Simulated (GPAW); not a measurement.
Runs of GPAW 26.7.0 on NbTe. Symmetry: Pm-3m, No. 221, cubic system. The conventional cell has a = 3.426 Å, b = 3.426 Å, c = 3.426 Å, α = 90.00°, β = 90.00°, γ = 90.00°. Around Nb (site symmetry m-3m) lie 8 Te at 2.97 Å. Around Te (site symmetry m-3m) lie 8 Nb at 2.97 Å. The cell was built by a generator and needn't be a form met in nature.

```tsv
level	U	pressure (GPa)
PBE+U	Nb d U = 3 eV	3.1
PBE+U	Nb d U = 8 eV	33.1
PBE+U	Nb d U = 5 eV	(b)
PBE+U	Nb d U = 6 eV	16.5
PBE	-	(a)
PBE+U	Nb d U = 4 eV	7.0
PBE+U	Nb d U = 1 eV	-0.2
PBE+U	Nb d U = 2 eV	0.8
```

Alike in all rows: task band structure; potentials or basis GPAW PAW data sets (gpaw-data 1.2.1), pw; no spin polarisation; cell as given; k mesh 8 × 8 × 8; cutoff (eV) 600; smearing fermi-dirac 0.05 eV.

**Question.** Estimate the missing entries.

**Answer.** (a) -1.0; (b) 11.3.

Caveats: U without spin polarisation on a metal has little footing (some runs); the U is typed as a test and isn't derived for this compound (some runs); the pressure on the cell as given is tens of GPa (some runs).

Wall time of the runs with 2 atoms in the input: PBE band structure, 11 s; PBE+U band structure (7 runs), 11 to 17 s each. They ran on one thread of AMD EPYC 9R45 (Zen 5). The times give a sense of scale, and aren't a controlled comparison. The hosts were shared with other jobs.
